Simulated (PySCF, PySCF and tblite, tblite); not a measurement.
# C₃H₁₂BNSi₂: a path driven as rotation about a bond, and NMR exchange, part 2 of 2

PySCF and tblite. Atoms count from 0. Earlier steps stand in the parts before.

## 9. Shieldings, saddle of leg 1: PBE0/pcSseg-1

Job settings and geometry (Å):

```
{"job": {"kind": "nmr", "xc": "PBE0", "basis": "pcSseg-1", "pop": false}, "charge": 0, "multiplicity": 1}
N      0.204714    -0.282026    -2.372444
B     -0.167773    -0.359024    -0.951123
Si     1.214408    -1.058212     0.249291
Si     2.770037     0.591754     0.753607
C     -1.538203     0.197813    -0.465701
C     -2.287040    -0.469620     0.675927
C     -1.653438     0.848914     0.903211
H     -0.438914    -0.776207    -2.979294
H      0.235464     0.669162    -2.721116
H      0.728425    -1.580065     1.548994
H      1.948404    -2.216011    -0.290910
H      3.361809     1.198211    -0.442993
H      2.173015     1.711555     1.496296
H      3.892701     0.134744     1.575291
H     -2.198127     0.639940    -1.211397
H     -3.363071    -0.525051     0.600935
H     -1.834996    -1.339230     1.128369
H     -2.283221     1.722301     0.988044
H     -0.764194     0.891051     1.515012
```

Log:

```text
coarse grid: 16096 points
cycle   1  E = -779.4659400094  dE =  5.659e-01  |g| = 4.696e-01  |ddm| = 3.785e+00
cycle   2  E = -779.4473921540  dE =  1.855e-02  |g| = 5.631e-01  |ddm| = 1.345e+00
cycle   3  E = -779.5198583945  dE = -7.247e-02  |g| = 4.076e-02  |ddm| = 8.183e-01
cycle   4  E = -779.5201691756  dE = -3.108e-04  |g| = 1.750e-02  |ddm| = 5.444e-02
cycle   5  E = -779.5202337929  dE = -6.462e-05  |g| = 6.755e-03  |ddm| = 2.373e-02
cycle   6  E = -779.5202446983  dE = -1.091e-05  |g| = 7.642e-04  |ddm| = 7.460e-03
cycle   7  E = -779.5202448501  dE = -1.519e-07  |g| = 2.033e-04  |ddm| = 1.271e-03
final grid: 144144 points
cycle   8  E = -779.5549936570  dE = -4.147e-05  |g| = 8.393e-03  |ddm| = 3.137e-02
cycle   9  E = -779.5549853403  dE =  8.317e-06  |g| = 1.042e-02  |ddm| = 1.981e-02
cycle  10  E = -779.5550106182  dE = -2.528e-05  |g| = 3.881e-04  |ddm| = 1.052e-02
cycle  11  E = -779.5550106463  dE = -2.810e-08  |g| = 1.612e-04  |ddm| = 5.840e-04
cycle  12  E = -779.5550106519  dE = -5.599e-09  |g| = 5.395e-05  |ddm| = 1.918e-04
cycle  13  E = -779.5550106526  dE = -6.557e-10  |g| = 1.397e-05  |ddm| = 7.898e-05
converged SCF energy = -779.5550106526

GIAO shielding tensors (ppm)
atom      isotropic    diamagn.    paramagn.     s11        s22        s33       span
  0 N      207.485     312.554    -105.069    147.093    186.164    289.198    142.105
  1 B       -1.938     191.801    -193.738    -87.181    -14.671     96.039    183.220
  2 Si     486.972     882.156    -395.184    456.325    494.316    510.275     53.950
  3 Si     465.010     880.005    -414.995    453.988    457.576    483.467     29.479
  4 C      157.198     257.777    -100.580     91.189    159.089    221.315    130.126
  5 C      174.340     254.798     -80.458    146.973    175.050    200.997     54.023
  6 C      174.725     251.095     -76.370    147.771    175.886    200.518     52.746
  7 H       30.884      29.415       1.470     25.837     26.554     40.262     14.425
  8 H       31.024      30.636       0.388     26.121     27.010     39.940     13.819
  9 H       28.448      30.393      -1.945     24.330     28.498     32.517      8.187
 10 H       28.560      29.587      -1.027     25.420     25.792     34.469      9.049
 11 H       28.232      29.068      -0.835     24.655     26.475     33.567      8.913
 12 H       28.375      29.412      -1.037     24.510     27.456     33.158      8.648
 13 H       28.177      28.470      -0.292     24.805     25.257     34.470      9.665
 14 H       31.050      33.874      -2.825     25.095     29.107     38.946     13.851
 15 H       30.626      30.652      -0.025     24.696     26.408     40.775     16.078
 16 H       30.603      32.522      -1.919     24.132     28.805     38.872     14.740
 17 H       30.612      30.594       0.018     24.870     26.437     40.529     15.659
 18 H       30.811      32.692      -1.881     24.279     28.593     39.560     15.281
```

It took 21 s on 1 thread of Arm Neoverse V2, shared host; peak memory 0.81 GiB.

Key values: HOMO -6.56 eV, LUMO -1.63 eV; dipole 2.94 D.

## 10. The path in numbers

Job settings and geometry (Å):

```
{"job": {"smiles": "NB([SiH2][SiH3])C1CC1", "charge": 0, "mult": 1, "motion": "rotation", "what": "aminoborane", "atoms": [1, 0], "drives": [{"terms": [["t", [2, 1, 0, 7], 0.25], ["t", [2, 1, 0, 8], 0.25], ["t", [4, 1, 0, 7], 0.25], ["t", [4, 1, 0, 8], 0.25]], "by": 180, "n": 12}], "flip": [1, 0], "study": "path", "level": {"kind": "nmr", "xc": "PBE0", "basis": "pcSseg-1"}, "fields": [270, 600, 700], "first": 2, "seed": 296, "kind": "path"}, "charge": 0, "multiplicity": 1}
N     -0.142964    -0.565954    -2.467331
B     -0.234582    -0.462213    -1.087352
Si     1.235914    -1.122536     0.036197
Si     2.472116     0.511226     1.123047
C     -1.511995     0.233488    -0.507138
C     -2.070342    -0.145157     0.846805
C     -1.413282     1.177085     0.672914
H      0.628954    -0.996179    -2.949623
H     -0.848527    -0.226763    -3.103219
H      0.815594    -2.096366     1.069145
H      2.198510    -1.931596    -0.752420
H      2.436481     1.798766     0.414004
H      1.977863     0.804608     2.473426
H      3.892975     0.194103     1.285683
H     -2.276556     0.521425    -1.226938
H     -3.143967    -0.177091     0.963156
H     -1.551561    -0.902997     1.414352
H     -2.031248     2.063310     0.665178
H     -0.443186     1.332093     1.122653
```

Log:

```text
stationary points (kcal/mol above the start)
  n  kind          group   xTB      DFT    lowest mode
  0  minimum      C1       0.00     0.00      19.4
  1  saddle       C1      22.53    27.99    -560.2
  2  minimum      C1       0.00     0.00      18.1

GFN2-xTB energies: T/K, barrier G, reaction G (kcal/mol), k forward, k back (1/s)
 150.00    20.80    -0.02    3.1e-18   2.94e-18
 200.00    20.78    -0.02   1.62e-10   1.54e-10
 250.00    20.77    -0.02    7.2e-06   6.88e-06
 298.15    20.77    -0.03    0.00737    0.00706
 350.00    20.78    -0.03       1.54       1.48
 400.00    20.80    -0.03       72.4       69.7
 500.00    20.85    -0.03    1.6e+04   1.55e+04

PBE0/pcSseg-1 + D3(BJ) energies: T/K, barrier G, reaction G (kcal/mol), k forward, k back (1/s)
 150.00    26.26    -0.02   3.43e-26   3.24e-26
 200.00    26.24    -0.02   1.75e-16   1.66e-16
 250.00    26.24    -0.02   1.21e-10   1.15e-10
 298.15    26.23    -0.03   7.32e-07      7e-07
 350.00    26.24    -0.03     0.0006   0.000576
 400.00    26.26    -0.03     0.0751     0.0723
 500.00    26.31    -0.03       65.8       63.6
```

Barriers by level (kcal/mol; entropies in cal/(mol K)). Zero-point and thermal terms come from xTB in every row. ΔG‡ leaves symmetry out; the rate counts equivalent paths (a factor of 2); effective ΔG‡, where given, is the barrier that would give that rate by Eyring's equation alone:

```csv
level,ΔE‡,with zero-point,ΔH‡,ΔS‡,ΔG‡ (298 K),ΔE of reaction,k at 298 K (1/s),effective ΔG‡
GFN2-xTB,22.53,20.85,20.89,0.4,20.77,0.00,0.0074,20.36
PBE0/pcSseg-1 + D3(BJ),27.99,26.32,26.35,0.4,26.23,0.00,7.3e-07,25.82
```

Sites that the driver pairs across this motion, and where their lines would merge (no couplings; faster rotations or exchange between molecules can average them sooner):

```csv
nucleus,sites: shielding (ppm),proton frequency (MHz),spread (Hz),coalescence (K),lines at 298 K
¹H,H7: 27.18; H8: 26.87,270,85,520,2
¹H,H7: 27.18; H8: 26.87,600,188,537,2
¹H,H7: 27.18; H8: 26.87,700,220,540,2
```

## 11. Results

The summary covers parts 1 to 2.

```
                        quantity                               value
barrier (PBE0/pcSseg-1 + D3(BJ))  ΔE‡ 28.0, ΔG‡(298 K) 26.2 kcal/mol
              barrier (GFN2-xTB)                   ΔE‡ 22.5 kcal/mol
                   rate at 298 K                         7.3e-07 s⁻¹
                 end of the path   the start, renumbered or mirrored
            coalescence of ¹H H7                    540 K at 700 MHz
```

**Reading.** The barrier is 28.0 kcal/mol at the DFT level (xTB: 22.5); with thermal terms and the count of paths the DFT value gives a rate of 7.3e-07 s⁻¹ at 298 K. An error of 1.4 kcal/mol changes that rate tenfold. The ¹H lines of H7 and its partners, 220 Hz apart at 700 MHz, merge at 540 K, so by this path alone the exchange at 298 K is slow for them; other paths were not followed. It was not proven that each saddle links the two ends.
